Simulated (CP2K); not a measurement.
# C2H5BO (SMILES CB1CO1): a chain of runs

We compute energy and forces (GFN2-xTB), then energy and forces, then energy and forces, then energy and forces, then energy and forces, then energy and forces of C2H5BO. 

Program for the calculation: CP2K 2026.2.

4 further runs of the same task are left out: 4 set aside as unsound or not needed.

**1. Starting point**

The species is C2H5BO (9 atoms), meant as a singlet with charge 0. As SMILES, `CB1CO1`. One bond was lengthened or shortened from a relaxed shape.

Bond lengths: C1–B2 1.561 Å, B2–C3 1.516 Å, B2–O4 1.320 Å, C3–O4 1.469 Å, C1–H5 1.087 Å, C1–H6 0.977 Å, C1–H7 1.088 Å, C3–H8 1.083 Å, C3–H9 1.083 Å. Some angles: C1–B2–C3 155.2°, C1–B2–O4 142.9°, C3–B2–O4 61.9°, B2–C3–O4 52.5°, B2–O4–C3 65.6°, B2–C1–H5 111.7°, B2–C1–H6 112.6°, B2–C1–H7 109.4°, B2–C3–H8 123.1°, B2–C3–H9 123.1°.

**2. Energy and gradient at GFN2-xTB (run 1)**

gas.inp reads:

```
&GLOBAL
  PROJECT gas
  RUN_TYPE ENERGY_FORCE
  PRINT_LEVEL MEDIUM
&END

&FORCE_EVAL
  METHOD QUICKSTEP
  &DFT
    CHARGE 0
    MULTIPLICITY 1
    &QS
      METHOD XTB
      EPS_DEFAULT 1.0E-10
      &XTB
        GFN_TYPE TBLITE
        &TBLITE
          METHOD GFN2
        &END
        CHECK_ATOMIC_CHARGES F
      &END
    &END
    &POISSON
      PERIODIC NONE
      POISSON_SOLVER ANALYTIC
    &END
    &SCF
      SCF_GUESS ATOMIC
      EPS_SCF 1.0E-06
      MAX_SCF 150
      ADDED_MOS 4
      &DIAGONALIZATION
        ALGORITHM STANDARD
      &END
      &MIXING
        METHOD DIRECT_P_MIXING
        ALPHA 0.4
      &END
      &SMEAR ON
        METHOD FERMI_DIRAC
        ELECTRONIC_TEMPERATURE [K] 300
      &END
    &END
    # extra output
    &PRINT
      &MOMENTS
        PERIODIC F
        REFERENCE COM
        MAX_MOMENT 1
      &END
      &MO ON
        ENERGIES T
        OCCUPATION_NUMBERS T
        NDIGITS 6
        &EACH
          QS_SCF 0
        &END
        ADD_LAST NUMERIC
      &END
      &HIRSHFELD OFF
      &END
    &END
  &END
  &SUBSYS
    &CELL
      ABC [angstrom] 10.4 11.3 11.6
      PERIODIC NONE
    &END
    &COORD
      C     -0.506202     1.088558    -0.851057
      B     -0.004362    -0.144872    -0.036827
      C      0.317828    -0.922122     1.223853
      O      0.519168    -1.349722    -0.166587
      H     -0.926732     0.794288    -1.809397
      H     -1.174210     1.611740    -0.365720
      H      0.332348     1.750438    -1.058967
      H     -0.406922    -1.540692     1.738593
      H      1.255218    -0.822532     1.757553
    &END
    &TOPOLOGY
      &CENTER_COORDINATES
      &END
    &END
  &END
  # extra output
  &PRINT
    &FORCES ON
    &END
  &END
&END
```

Run with:

```
$ OMP_NUM_THREADS=1 cp2k.psmp gas.inp > gas.out
```

What it wrote (excerpt; [...] marks lines left out):

```text
CP2K| version string:                                       CP2K version 2026.2
[...]
 GLOBAL| Method name                                                        CP2K
[...]
 GLOBAL| Run type                                                   ENERGY_FORCE
[...]
                             - Atoms:                                          9
[...]
                             - Spherical basis functions:                     21
[...]
 Number of electrons:                                                         22
[...]
  *** SCF run converged in    15 steps ***
[...]
  Fermi energy:                                                -0.22765717855893
[...]
 TB_DIPOLE| Moment [Debye]         -0.83499498       1.99628364       0.37525328
 TB_DIPOLE| Derivative [a.u.]       0.00000000       0.00000000       0.00000000
[...]
 ENERGY| Total FORCE_EVAL ( QS ) energy [hartree]            -12.106739087174185
 FORCES| Atomic forces [hartree/bohr]
 FORCES|   Atom     x               y               z               |f|
 FORCES|      1  6.07636971E-02 -4.73074661E-02 -4.47356327E-02   8.90589696E-02
 FORCES|      2  1.65089000E-03 -1.48966303E-03 -7.77571141E-04   2.35566352E-03
 FORCES|      3  2.99487052E-05  3.66836985E-04  1.84130941E-04   4.11546476E-04
 FORCES|      4  4.58489062E-05 -6.22989500E-04  8.40177993E-05   6.30299159E-04
 FORCES|      5  1.74949103E-03 -1.68438770E-03 -2.09901300E-03   3.20994336E-03
 FORCES|      6 -6.69107176E-02  5.17008650E-02  4.90956905E-02   9.77773511E-02
 FORCES|      7  2.78253915E-03 -8.78566885E-04 -1.65597576E-03   3.35509458E-03
 FORCES|      8 -1.67962189E-04 -1.47008751E-04 -2.59974758E-05   2.24719244E-04
 FORCES|      9  5.62649214E-05  6.23799393E-05 -6.96491734E-05   1.09123808E-04
 FORCES| Sum     7.57586268E-18  7.86317626E-17  8.42289563E-17
 FORCES| Total atomic force                                       1.15476685E-16
[...]
```

Run time: 0.47 s. Hardware: 1 thread of Arm Neoverse N1, shared host; peak memory 0.14 GiB.

**3. Energy and forces at GFN2-xTB (run 2)**

job.inp reads:

```
&GLOBAL
  PROJECT job
  RUN_TYPE ENERGY_FORCE
  PRINT_LEVEL MEDIUM
&END GLOBAL

&FORCE_EVAL
  METHOD QS
  &DFT
    &QS
      METHOD XTB
      EPS_DEFAULT 1.0E-10
      &XTB
        GFN_TYPE TBLITE
        &TBLITE
          METHOD GFN2
        &END TBLITE
        CHECK_ATOMIC_CHARGES F
      &END XTB
    &END QS
    &POISSON
      PERIODIC NONE
      POISSON_SOLVER ANALYTIC
    &END POISSON
    ! SCF settings
    &SCF
      SCF_GUESS ATOMIC
      EPS_SCF 1.0E-06
      MAX_SCF 150
      ADDED_MOS 4
      &DIAGONALIZATION
        ALGORITHM STANDARD
      &END DIAGONALIZATION
      &MIXING
        METHOD DIRECT_P_MIXING
        ALPHA 0.4
      &END MIXING
      &SMEAR ON
        METHOD FERMI_DIRAC
        ELECTRONIC_TEMPERATURE [K] 300
      &END SMEAR
    &END SCF
    ! extra output
    &PRINT
      &MOMENTS
        PERIODIC F
        REFERENCE COM
        MAX_MOMENT 1
      &END MOMENTS
      &MO ON
        ENERGIES T
        OCCUPATION_NUMBERS T
        NDIGITS 6
        &EACH
          QS_SCF 0
        &END EACH
        ADD_LAST NUMERIC
      &END MO
      &HIRSHFELD OFF
      &END HIRSHFELD
    &END PRINT
  &END DFT
  &SUBSYS
    ! vacuum box
    &CELL
      ABC 10.5 11.3 11.6
      PERIODIC NONE
    &END CELL
    &COORD
      C     -0.469094     1.059496    -0.878018
      B      0.032746    -0.173934    -0.063788
      C      0.354936    -0.951184     1.196892
      O      0.556276    -1.378784    -0.193548
      H     -0.889624     0.765226    -1.836358
      H     -1.174210     1.611740    -0.365720
      H      0.369456     1.721376    -1.085928
      H     -0.369814    -1.569754     1.711632
      H      1.292326    -0.851594     1.730592
    &END COORD
    &TOPOLOGY
      &CENTER_COORDINATES
      &END CENTER_COORDINATES
    &END TOPOLOGY
  &END SUBSYS
  &PRINT
    &FORCES ON
    &END FORCES
  &END PRINT
&END FORCE_EVAL
```

Run with:

```
$ OMP_NUM_THREADS=1 cp2k.psmp job.inp > job.out
```

What it wrote (excerpt; [...] marks lines left out):

```text
CP2K| version string:                                       CP2K version 2026.2
[...]
 GLOBAL| Method name                                                        CP2K
[...]
 GLOBAL| Run type                                                   ENERGY_FORCE
[...]
                             - Atoms:                                          9
[...]
                             - Spherical basis functions:                     21
[...]
 Number of electrons:                                                         22
[...]
  *** SCF run converged in    15 steps ***
[...]
  Fermi energy:                                                -0.22775990367840
[...]
 TB_DIPOLE| Moment [Debye]         -0.81495122       1.97792508       0.36077328
 TB_DIPOLE| Derivative [a.u.]       0.00000000       0.00000000       0.00000000
[...]
 ENERGY| Total FORCE_EVAL ( QS ) energy [hartree]            -12.113674299260580
 FORCES| Atomic forces [hartree/bohr]
 FORCES|   Atom     x               y               z               |f|
 FORCES|      1  2.48190651E-02 -1.93562526E-02 -1.83957394E-02   3.64561893E-02
 FORCES|      2  7.59040559E-04 -6.18992944E-04 -3.83977699E-04   1.05201412E-03
 FORCES|      3  7.39800654E-05  3.02822861E-04  1.91634928E-04   3.65921687E-04
 FORCES|      4  5.28538825E-05 -4.83447329E-04 -2.57897373E-05   4.87011256E-04
 FORCES|      5  9.03687694E-04 -7.60889741E-04 -8.86879548E-04   1.47721359E-03
 FORCES|      6 -2.78528248E-02  2.14576777E-02  2.03989485E-02   4.06488484E-02
 FORCES|      7  1.34396410E-03 -4.43205440E-04 -8.00843113E-04   1.62604436E-03
 FORCES|      8 -1.63410598E-04 -1.48592420E-04 -3.07243948E-05   2.22994886E-04
 FORCES|      9  6.36439684E-05  5.08799451E-05 -6.66294769E-05   1.05255930E-04
 FORCES| Sum     9.11271926E-17  1.13868333E-16  4.47233396E-18
 FORCES| Total atomic force                                       1.45911495E-16
[...]
```

Wall time 0.47 s (1 thread of Arm Neoverse N1, shared host); peak memory 0.14 GiB.

**4. Energy and forces at GFN2-xTB (run 3)**

calc.inp reads:

```
&global
  project_name calc
  run_type ENERGY_FORCE
  print_level MEDIUM
&end global

&force_eval
  method QS
  &dft
    &qs
      method XTB
      eps_default 1.0E-10
      &xtb
        gfn_type TBLITE
        &tblite
          method GFN2
        &end tblite
        check_atomic_charges F
      &end xtb
    &end qs
    ! isolated system
    &poisson
      periodic NONE
      poisson_solver ANALYTIC
    &end poisson
    &scf
      scf_guess ATOMIC
      eps_scf 1.0E-06
      max_scf 150
      added_mos 4
      &diagonalization
        algorithm STANDARD
      &end diagonalization
      &mixing
        method DIRECT_P_MIXING
        alpha 0.4
      &end mixing
      &smear ON
        method FERMI_DIRAC
        electronic_temperature [K] 300
      &end smear
    &end scf
    &print
      &moments
        periodic F
        reference COM
        max_moment 1
      &end moments
      &mo ON
        energies T
        occupation_numbers T
        ndigits 6
        &each
          qs_scf 0
        &end each
        add_last NUMERIC
      &end mo
      &hirshfeld OFF
      &end hirshfeld
    &end print
  &end dft
  ! structure
  &subsys
    &cell
      abc 10.5 11.3 11.6
      periodic NONE
    &end cell
    &coord
      C     -0.431986     1.030433    -0.904978
      B      0.069854    -0.202997    -0.090748
      C      0.392044    -0.980247     1.169932
      O      0.593384    -1.407847    -0.220508
      H     -0.852516     0.736163    -1.863318
      H     -1.174210     1.611740    -0.365720
      H      0.406564     1.692313    -1.112888
      H     -0.332706    -1.598817     1.684672
      H      1.329434    -0.880657     1.703632
    &end coord
    &topology
      &center_coordinates
      &end center_coordinates
    &end topology
  &end subsys
  &print
    &forces ON
    &end forces
  &end print
&end force_eval
```

Run with:

```
$ OMP_NUM_THREADS=1 cp2k.psmp -i calc.inp > calc.out 2>&1
```

What it wrote (excerpt; [...] marks lines left out):

```text
CP2K| version string:                                       CP2K version 2026.2
[...]
 GLOBAL| Method name                                                        CP2K
[...]
 GLOBAL| Run type                                                   ENERGY_FORCE
[...]
                             - Atoms:                                          9
[...]
                             - Spherical basis functions:                     21
[...]
 Number of electrons:                                                         22
[...]
  *** SCF run converged in    15 steps ***
[...]
  Fermi energy:                                                -0.22795357704410
[...]
 TB_DIPOLE| Moment [Debye]         -0.79161494       1.95625986       0.34549050
 TB_DIPOLE| Derivative [a.u.]       0.00000000       0.00000000       0.00000000
[...]
 ENERGY| Total FORCE_EVAL ( QS ) energy [hartree]            -12.115645255954892
 FORCES| Atomic forces [hartree/bohr]
 FORCES|   Atom     x               y               z               |f|
 FORCES|      1  2.72074458E-05 -1.57206436E-04 -1.32369403E-04   2.07305975E-04
 FORCES|      2 -1.11425987E-04  2.46956036E-04 -8.10115313E-06   2.71051033E-04
 FORCES|      3  1.22420572E-04  2.30433041E-04  2.00881850E-04   3.29301838E-04
 FORCES|      4  6.04610721E-05 -3.61414020E-04 -1.27209440E-04   3.87889001E-04
 FORCES|      5  6.11194825E-05  9.03672919E-05  1.83779465E-04   2.13721151E-04
 FORCES|      6 -1.14776722E-04  2.34805618E-05 -1.40284355E-05   1.17990803E-04
 FORCES|      7  4.40080335E-05  3.25076994E-05  5.58357799E-07   5.47153479E-05
 FORCES|      8 -1.59381705E-04 -1.46178372E-04 -3.82466108E-05   2.19621146E-04
 FORCES|      9  7.03678074E-05  4.10541982E-05 -6.52646301E-05   1.04386529E-04
 FORCES| Sum     8.67361738E-18  1.32747003E-16 -5.80725789E-17
 FORCES| Total atomic force                                       1.45153102E-16
[...]
```

Run time: 0.44 s. Hardware: 1 thread of Arm Neoverse N1, shared host; peak memory 0.14 GiB.

[end of part 1 of 2]
